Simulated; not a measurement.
A first try at a geometry optimisation of C3H3F2NO, SMILES NC1=C(F)C1(O)F, using the program through its Python package.

Contents of `c3h3f2no.xyz`:
```text
10

N    -0.40720   -0.10670    1.40660
C     0.44800   -0.44100    0.42280
C     0.17760   -1.06760   -0.74200
F    -0.97610   -1.43550   -1.02260
C     0.74310    0.26700   -0.83250
O    -0.04620    1.43100   -1.20810
F     2.11720    0.36830   -1.13520
H    -1.34590   -0.40930    1.16190
H    -0.17960   -0.44990    2.33360
H    -0.44780    1.79260   -0.38150
```

The cells in order, each with its output:

```python
import dft as az
import numpy as np
```

```python
XC = 'cam_b3lyp'
```

```python
mol = az.Crystal.molecule_from_extxyz('c3h3f2no.xyz')

job = mol.calculation().functional(XC)
symbols = [site.symbol for site in mol.cartesian_sites]
start = np.array([site.position_ang for site in mol.cartesian_sites], dtype=float)
def progress(event):
    if event['event'] == 'relax_step':
        row = event['data']
        print(f'step {row["step"]:3d}  E = {row["lagrangian_ev"]:.6f} eV  max force {row["allowed_force_max_ev_ang"]:.4f} eV/A')


data = job.relax(force_tolerance=0.02, max_steps=30).session().plan().execute(on_event=progress).report
end = np.array(data['positions_ang'])
```

    Traceback (most recent call last):
      File "<cell 3>", line 12, in <module>
        data = job.relax(force_tolerance=0.02, max_steps=30).session().plan().execute(on_event=progress).report
               ~~~~~~~~~~~~~~~~~~~~~~~~~~~~~~~~~~~~~~~~~~~~~~~~~~~~~^^
      ...
    dft.RefusalError: crystal.periodic: [false, false, false] — plane waves serve no molecule in free space; run it in a periodic box (the manual's SCF settings, § Molecules in a box). Leave crystal.periodic out and type crystal.lattice, kpoints, scf.occupations.method, an open shell's moments and, for an ion, output.charged_corrections. Or set basis.gaussian

Why does it end like this?

The fault: no basis is stated. The cap on steps that the faulty run carried goes too. The correction:

```diff
--- before
+++ after
@@
 # %%
+BASIS_SET = '6-31G*'
 XC = 'cam_b3lyp'
@@
 
-job = mol.calculation().functional(XC)
+job = mol.calculation().basis(gaussian=BASIS_SET).functional(XC)
 symbols = [site.symbol for site in mol.cartesian_sites]
@@
 
-data = job.relax(force_tolerance=0.02, max_steps=30).session().plan().execute(on_event=progress).report
+data = job.relax(force_tolerance=0.02).session().plan().execute(on_event=progress).report
 end = np.array(data['positions_ang'])
```

Notebook, run cell by cell (the value of a cell's last expression is shown):

(earlier cells as before)

**Cell 2**
```python
BASIS_SET = '6-31G*'
XC = 'cam_b3lyp'
```

**Cell 3**
```python
mol = az.Crystal.molecule_from_extxyz('c3h3f2no.xyz')

job = mol.calculation().basis(gaussian=BASIS_SET).functional(XC)
symbols = [site.symbol for site in mol.cartesian_sites]
start = np.array([site.position_ang for site in mol.cartesian_sites], dtype=float)
def progress(event):
    if event['event'] == 'relax_step':
        row = event['data']
        print(f'step {row["step"]:3d}  E = {row["lagrangian_ev"]:.6f} eV  max force {row["allowed_force_max_ev_ang"]:.4f} eV/A')


data = job.relax(force_tolerance=0.02).session().plan().execute(on_event=progress).report
end = np.array(data['positions_ang'])
```
Output:
```text
step   1  E = -12120.940142 eV  max force 4.9189 eV/A
step   2  E = -12121.808780 eV  max force 1.5634 eV/A
step   3  E = -12122.147620 eV  max force 1.0595 eV/A
step   4  E = -12122.324582 eV  max force 0.9405 eV/A
step   5  E = -12122.492388 eV  max force 1.0691 eV/A
step   6  E = -12122.636562 eV  max force 0.7705 eV/A
step   7  E = -12122.705958 eV  max force 1.0091 eV/A
step   8  E = -12122.701722 eV  max force 0.9259 eV/A
step   9  E = -12122.756988 eV  max force 0.3278 eV/A
step  10  E = -12122.766057 eV  max force 0.2165 eV/A
step  11  E = -12122.769767 eV  max force 0.1664 eV/A
step  12  E = -12122.706770 eV  max force 1.9453 eV/A
step  13  E = -12122.770867 eV  max force 0.0665 eV/A
step  14  E = -12122.771277 eV  max force 0.0100 eV/A
```

**Cell 4**
```python
for key in ('converged', 'free_energy_ev', 'reference_energy_ev', 'n_frozen', 'n_occupied', 'n_virtual'):
    print(f'{key:22s} {data[key]}')
```
Output:
```text
converged              True
free_energy_ev         -12122.77136683428
reference_energy_ev    -12122.77136683428
n_frozen               0
n_occupied             [27, 27]
n_virtual              [84, 84]
```

**Cell 5**
```python
print('bond        before    after (A)')
for i, j in [(0, 1), (0, 7), (0, 8), (1, 2), (1, 4), (2, 3), (2, 4), (4, 5), (4, 6), (5, 9)]:
    d0, d1 = (np.linalg.norm(xyz[i] - xyz[j]) for xyz in (start, end))
    print(f'{symbols[i]}{i}-{symbols[j]}{j}'.ljust(10), f'{d0:8.4f} {d1:8.4f}')
for i, j, k in [(1, 0, 7), (1, 0, 8), (7, 0, 8), (0, 1, 2), (0, 1, 4), (2, 1, 4), (1, 2, 3), (1, 2, 4)]:
    u, v = end[i] - end[j], end[k] - end[j]
    print(f'angle {symbols[i]}{i}-{symbols[j]}{j}-{symbols[k]}{k}: {np.degrees(np.arccos(np.clip(u @ v / np.linalg.norm(u) / np.linalg.norm(v), -1, 1))):.2f} deg')
with open('c3h3f2no_opt.xyz', 'w') as handle:
    handle.write(f'{len(symbols)}\nrelaxed C3H3F2NO\n')
    handle.writelines(f'{s:2s} {x:11.6f} {y:11.6f} {z:11.6f}\n' for s, (x, y, z) in zip(symbols, end))
```
Output:
```text
bond        before    after (A)
N0-C1        1.3457   1.3628
N0-H7        1.0162   1.0113
N0-H8        1.0144   1.0106
C1-C2        1.3500   1.3119
C1-C4        1.4711   1.4932
C2-F3        1.2430   1.3280
C2-C4        1.4523   1.4395
C4-O5        1.4557   1.3867
C4-F6        1.4107   1.3687
O5-H9        0.9876   0.9674
angle C1-N0-H7: 116.03 deg
angle C1-N0-H8: 115.27 deg
angle H7-N0-H8: 113.28 deg
angle N0-C1-C2: 153.27 deg
angle N0-C1-C4: 145.09 deg
angle C2-C1-C4: 61.35 deg
angle C1-C2-F3: 146.02 deg
angle C1-C2-C4: 65.55 deg
```

File `c3h3f2no_opt.xyz` afterwards:
```text
10
relaxed C3H3F2NO
N    -0.522958   -0.320920    1.665582
C    -0.161603   -0.328698    0.351621
C    -0.269116   -0.736269   -0.890708
F    -0.870168   -1.575423   -1.726288
C     0.653107    0.352166   -0.698351
O     0.496264    1.669330   -1.102544
F     2.008090    0.159459   -0.712088
H    -0.966151   -1.162564    2.009034
H     0.167681    0.054473    2.300713
H    -0.452045    1.837345   -1.193971
```

Caveats:
- Total energies depend on the basis set; only differences at equal settings carry meaning.
- The end point is the stationary point reached from this start; no frequency run checks that it is a minimum, and the basis set is modest.
- Hardware and time: 100 s on 1 thread of Arm Neoverse V1 (shared host), peak memory 0.37 GiB.

(Lines on the test bed's own set-up are left out of the output.)
